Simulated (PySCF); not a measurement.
# [Si2PNH7]− (SMILES N[SiH2][P-][SiH3]) at HF/3-21G

Aim: the vertical singlet–triplet gap of [Si2PNH7]− at HF/3-21G, from 2 runs. Input form: a Python script.

The results are computed with PySCF 2.14.0.

### Step 1. The system as given

[Si2PNH7]−: 11 atoms, total charge -1, spin state singlet. As SMILES, `N[SiH2][P-][SiH3]`. The coordinates come from a GFN2-xTB relaxation. This is one conformer, not always the lowest.

Bond lengths: N1–Si2 1.755 Å, Si2–P3 2.166 Å, P3–Si4 2.156 Å, N1–H5 1.008 Å, N1–H6 1.009 Å, Si2–H7 1.471 Å, Si2–H8 1.488 Å, Si4–H9 1.487 Å, Si4–H10 1.480 Å, Si4–H11 1.469 Å. Some angles: N1–Si2–P3 114.7°, Si2–P3–Si4 98.0°, N1–Si2–H7 103.8°, N1–Si2–H8 106.4°, P3–Si2–H7 110.8°, P3–Si2–H8 115.3°, Si2–N1–H5 113.1°, Si2–N1–H6 115.5°, P3–Si4–H9 117.0°, P3–Si4–H10 117.0°.

### Step 2. A single-point energy at HF/3-21G

Contents of input.py:

```python
from pyscf import gto

mol = gto.Mole()
mol.atom = '''
N       -0.593480       1.797300      -0.060830
Si      -0.277860       0.692160       1.265340
P        1.445120      -0.589160       0.983000
Si       0.818070      -1.532980      -0.851510
H       -0.173630       1.502720      -0.929070
H       -1.566390       2.005060      -0.231820
H       -0.085940       1.579030       2.423040
H       -1.557930      -0.016060       1.535960
H        0.716210      -0.666550      -2.055520
H       -0.505120      -2.196010      -0.847260
H        1.780950      -2.575500      -1.231320
'''
mol.charge = -1
mol.max_memory = 1860
mol.verbose = 4
mol.basis = '3-21g'
mol.spin = 0
mol.build()

mf = mol.RHF()
mf.conv_tol = 1e-10
mf.kernel()
if not mf.converged:
    mf = mf.newton().run(mf.mo_coeff, mf.mo_occ)

etot = mf.e_tot
print('Final energy', etot)
```

Command:

```
$ OMP_NUM_THREADS=1 python input.py
```

The program printed:

```text
PySCF version 2.14.0

[... 65 lines left out ...]
converged SCF energy = -972.021993524489
Final energy -972.0219935244893
```

It took 1.4 s on 1 thread of Intel Xeon Platinum 8259CL at 2.50GHz (Skylake/Cascade Lake), shared host; peak memory 0.13 GiB.

### Step 3. The triplet

Contents of input.py:

```python
from pyscf import gto

system = gto.Mole()
system.atom = '''
N     -1.121515     3.396405    -0.114952
Si    -0.525079     1.307993     2.391146
P      2.730881    -1.113351     1.857601
Si     1.545928    -2.896912    -1.609121
H     -0.328113     2.839729    -1.755688
H     -2.960048     3.789014    -0.438076
H     -0.162403     2.983934     4.578882
H     -2.944061    -0.030349     2.902544
H      1.353441    -1.259597    -3.884370
H     -0.954538    -4.149857    -1.601089
H      3.365508    -4.866990    -2.326858
'''
system.max_memory = 1860
system.unit = 'bohr'
system.basis = '3-21g'
system.spin = 2
system.charge = -1
system.verbose = 3
system.build()

myscf = system.UHF()
myscf.conv_tol = 1e-10
myscf.kernel()
if not myscf.converged:
    myscf = myscf.newton().run(myscf.mo_coeff, myscf.mo_occ)

e_final = myscf.e_tot
print('E = %.10f Eh' % e_final)
```

Command:

```
$ OMP_NUM_THREADS=1 python input.py
```

The program printed:

```text
WARN: HOMO 0.0961298435547109 >= LUMO -0.205326367398957

converged SCF energy = -971.859391909466  <S^2> = 2.0103809  2S+1 = 3.0069127
E = -971.8593919095 Eh
```

Wall time 2.1 s (1 thread of Intel Xeon Platinum 8259CL at 2.50GHz (Skylake/Cascade Lake), shared host); peak memory 0.13 GiB.

### Step 4. Results

Level: HF/3-21G.

```
                                                      quantity          value
                                         singlet: total energy  -972.02199 Eh
                                          singlet: HOMO energy       -2.54 eV
                                          singlet: LUMO energy        8.72 eV
singlet: HOMO–LUMO gap (to an unbound level, set by the basis)       11.26 eV
                                         triplet: total energy  -971.85939 Eh
                   triplet: HOMO energy (highest over α and β)        2.51 eV
                    triplet: LUMO energy (lowest over α and β)        4.95 eV
                                                 triplet: ⟨S²⟩          2.010
              vertical energy of the triplet above the singlet       4.425 eV
```

What this shows: At this shape the triplet lies 4.42 eV (102 kcal/mol) above the singlet. For an anion a state so high probably lies above electron detachment. Mulliken charges (singlet) run from -1.04 on N1 to +0.99 on Si2; they depend strongly on the basis. Mulliken charges (triplet) run from -1.05 on N1 to +0.94 on Si2; they depend strongly on the basis. The HOMO (triplet) lies at positive energy, 2.51 eV: the electron is unbound at this level or held by a compact basis; values depend on the basis.
